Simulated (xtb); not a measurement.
# [SiF3]− (SMILES F[Si-](F)F): levels of theory compared

We compute a comparison of 3 runs (GFN0-xTB, GFN1-xTB, GFN2-xTB) of [SiF3]−. 

Program for the calculation: xtb 6.7.1.

4 further runs of the same task are left out: 1 for a known fault of the program, 1 that didn't finish, 2 set aside as unsound or not needed.

## (1) The structure to begin with

[SiF3]− has 4 atoms, charge -1, and is taken as a singlet. As SMILES, `F[Si-](F)F`. Geometry: relaxed at GFN2-xTB.

Bond lengths: Si1–F2 1.693 Å, Si1–F3 1.696 Å, Si1–F4 1.697 Å. Angles: F2–Si1–F3 93.7°, F2–Si1–F4 93.6°, F3–Si1–F4 93.7°.

## (2) Energy and gradient at GFN0-xTB (run 1)

struc.xyz reads:

```xyz
4
F3Si
Si    -0.00447000     0.00577000     0.68505000
F      1.42831000    -0.03096000    -0.21695000
F     -0.68731000     1.25025000    -0.24281000
F     -0.73653000    -1.22506000    -0.22530000
```

Started as:

```bash
xtb --chrg -1 --gfn 0 --grad -- struc.xyz | tee out.txt
```

Log:

```text
* xtb version 6.7.1
[...]
          :  # basis functions                  22          :
[...]
          :  # electrons                        26          :
[...]
 Zeroth order Hamiltonian       ...        0 min,  0.000 sec ( 14.402%)
[...]
         ::                     SUMMARY                     ::
         :::::::::::::::::::::::::::::::::::::::::::::::::::::
         :: total energy             -14.793530847381 Eh    ::
         :: gradient norm              0.018925143443 Eh/a0 ::
         :: HOMO-LUMO gap              3.024595597434 eV    ::
         ::.................................................::
         :: H0 energy                -13.600208460849 Eh    ::
         :: repulsion energy           0.033747458555 Eh    ::
         :: electrostat energy        -1.226318577733 Eh    ::
         :: -> Gsolv                   0.000000000000 Eh    ::
         ::    -> Gsasa                0.000000000000 Eh    ::
         ::    -> Gshift               0.000000000000 Eh    ::
         :: dispersion energy         -0.000751267356 Eh    ::
         :: short-range corr.          0.000000000000 Eh    ::
         :: add. restraining           0.000000000000 Eh    ::
         :: total charge              -1.000000000000 e     ::
         :::::::::::::::::::::::::::::::::::::::::::::::::::::
[...]
        13        2.0000           -0.3510773              -9.5533 (HOMO)
        14                         -0.2399255              -6.5287 (LUMO)
[...]
     #   Z          covCN         q      C6AA      α(0)
     1  14 Si       2.107     0.307   217.192    30.656
     2   9 F        0.703    -0.436    14.038     4.317
     3   9 F        0.702    -0.436    14.038     4.317
     4   9 F        0.702    -0.436    14.037     4.317
[...]
     #   Z sym  total        # sym  WBO       # sym  WBO       # sym  WBO
 ---------------------------------------------------------------------------
     1  14 Si   2.834 --     2 F    0.947     3 F    0.944     4 F    0.943
     2   9 F    0.979 --     1 Si   0.947
     3   9 F    0.976 --     1 Si   0.944
     4   9 F    0.975 --     1 Si   0.943
 ---------------------------------------------------------------------------
[...]
          | TOTAL ENERGY              -14.793530847381 Eh   |
          | GRADIENT NORM               0.018925143443 Eh/α |
          | HOMO-LUMO GAP               3.024595597434 eV   |
           -------------------------------------------------
[...]
```

Standard error:

```text
normal termination of xtb
```

Wall time 0.047 s (1 thread of Intel Xeon Platinum 8559C (Emerald Rapids), shared host).

## (3) Energy and forces at GFN1-xTB (run 2)

mol.xyz reads:

```xyz
4
F3Si
Si    -0.004470     0.005770     0.685050
F      1.428310    -0.030960    -0.216950
F     -0.687310     1.250250    -0.242810
F     -0.736530    -1.225060    -0.225300
```

Started as:

```bash
xtb mol.xyz --json --grad -c -1 --gfn1 --parallel 1 | tee xtb.out
```

Log:

```text
* xtb version 6.7.1
[...]
[WARNING] Please study the warnings concerning your input carefully
-1- prog_main_parseArguments: The use of '--gfn1' is discouraged, please use '--gfn 1' next time
########################################################################
[...]
          :  # basis functions                  22          :
[...]
          :  # electrons                        26          :
[...]
          :  Hamiltonian                  GFN1-xTB          :
[...]
          :  net charge                         -1          :
          :  unpaired electrons                  0          :
[...]
   *** convergence criteria satisfied after 8 iterations ***
[...]
         ::                     SUMMARY                     ::
         :::::::::::::::::::::::::::::::::::::::::::::::::::::
         :: total energy             -17.669909266045 Eh    ::
         :: gradient norm              0.024726377910 Eh/a0 ::
         :: HOMO-LUMO gap              5.430322978840 eV    ::
         ::.................................................::
         :: SCC energy               -17.685125418650 Eh    ::
         :: -> electrostatic           0.218119347126 Eh    ::
         :: repulsion energy           0.015857415910 Eh    ::
         :: dispersion energy         -0.000641263306 Eh    ::
         :: halogen bond corr.         0.000000000000 Eh    ::
         :: add. restraining           0.000000000000 Eh    ::
         :: total charge              -1.000000000000 e     ::
         :::::::::::::::::::::::::::::::::::::::::::::::::::::
[...]
        13        2.0000           -0.1186796              -3.2294 (HOMO)
        14                          0.0808811               2.2009 (LUMO)
[...]
     #   Z sym  total        # sym  WBO       # sym  WBO       # sym  WBO
 ---------------------------------------------------------------------------
     1  14 Si   3.144 --     2 F    1.049     3 F    1.048     4 F    1.047
     2   9 F    1.085 --     1 Si   1.049
     3   9 F    1.084 --     1 Si   1.048
     4   9 F    1.083 --     1 Si   1.047
 ---------------------------------------------------------------------------
[...]
          | TOTAL ENERGY              -17.669909266045 Eh   |
          | GRADIENT NORM               0.024726377910 Eh/α |
          | HOMO-LUMO GAP               5.430322978840 eV   |
           -------------------------------------------------
[...]
```

Standard error:

```text
normal termination of xtb
```

Wall time 0.026 s (1 thread of Intel Xeon Platinum 8559C (Emerald Rapids), shared host).

## (4) Energy and gradient at GFN2-xTB (run 3)

mol.xyz reads:

```xyz
4

Si    -0.00447000     0.00577000     0.68505000
F      1.42831000    -0.03096000    -0.21695000
F     -0.68731000     1.25025000    -0.24281000
F     -0.73653000    -1.22506000    -0.22530000
```

Started as:

```bash
xtb mol.xyz --gfn2 --json --grad --chrg -1 -P 1 > mol.out 2> xtb.err
```

Log:

```text
* xtb version 6.7.1
[...]
          :  # basis functions                  22          :
[...]
          :  # electrons                        26          :
[...]
          :  Hamiltonian                  GFN2-xTB          :
[...]
          :  net charge                         -1          :
          :  unpaired electrons                  0          :
[...]
   *** convergence criteria satisfied after 10 iterations ***
[...]
         ::                     SUMMARY                     ::
         :::::::::::::::::::::::::::::::::::::::::::::::::::::
         :: total energy             -16.265730099726 Eh    ::
         :: gradient norm              0.000921345756 Eh/a0 ::
         :: HOMO-LUMO gap              4.919515998198 eV    ::
         ::.................................................::
         :: SCC energy               -16.281471586488 Eh    ::
         :: -> isotropic ES            0.206556443072 Eh    ::
         :: -> anisotropic ES         -0.014439676480 Eh    ::
         :: -> anisotropic XC         -0.009973417511 Eh    ::
         :: -> dispersion             -0.001736060745 Eh    ::
         :: repulsion energy           0.015741486762 Eh    ::
         :: add. restraining           0.000000000000 Eh    ::
         :: total charge              -1.000000000000 e     ::
         :::::::::::::::::::::::::::::::::::::::::::::::::::::
[...]
        13        2.0000           -0.0987278              -2.6865 (HOMO)
        14                          0.0820611               2.2330 (LUMO)
[...]
     #   Z          covCN         q      C6AA      α(0)
     1  14 Si       2.107     0.364   185.314    29.005
     2   9 F        0.703    -0.454    14.230     4.454
     3   9 F        0.702    -0.455    14.248     4.457
     4   9 F        0.702    -0.456    14.256     4.458
[...]
molecular dipole:
                 x           y           z       tot (Debye)
 q only:       -0.002       0.010       1.060
   full:        0.007       0.004       0.058       0.148
molecular quadrupole (traceless):
[...]
          | TOTAL ENERGY              -16.265730099726 Eh   |
          | GRADIENT NORM               0.000921345756 Eh/α |
          | HOMO-LUMO GAP               4.919515998198 eV   |
           -------------------------------------------------
[...]
```

Standard error:

```text
normal termination of xtb
```

It took 0.026 s on 1 thread of Intel Xeon Platinum 8559C (Emerald Rapids), shared host.

## (5) The series

```csv
run,level,energy (Eh),HOMO energy (eV),LUMO energy (eV),HOMO–LUMO gap (eV),wall time
1,GFN0-xTB,-14.793531,-9.55,-6.53,3.02,0.047 s
2,GFN1-xTB,-17.669909,-3.23,2.20,5.43,0.026 s
3,GFN2-xTB,-16.265730,-2.69,2.23,4.92,0.026 s
```

## (6) Outcome

| quantity | value |
| --- | --- |
| run 3: total energy | -16.26573 Eh |
| run 3: HOMO energy | -2.69 eV |
| run 3: LUMO energy | 2.23 eV |
| run 3: HOMO–LUMO gap | 4.92 eV |
| run 3: dispersion energy | -4.56 kJ/mol |
| run 3: largest force on an atom | 0.032 eV/Å |
| run 3: mean polarisability (D4 model) | 42.4 bohr³ |

**Reading.** The HOMO–LUMO gap runs from 3.02 eV (GFN0-xTB) to 5.43 eV (GFN1-xTB). Force-field and semi-empirical energies have zeros of their own, so their totals don't compare. All runs together took 0.099 s, the longest 0.047 s.
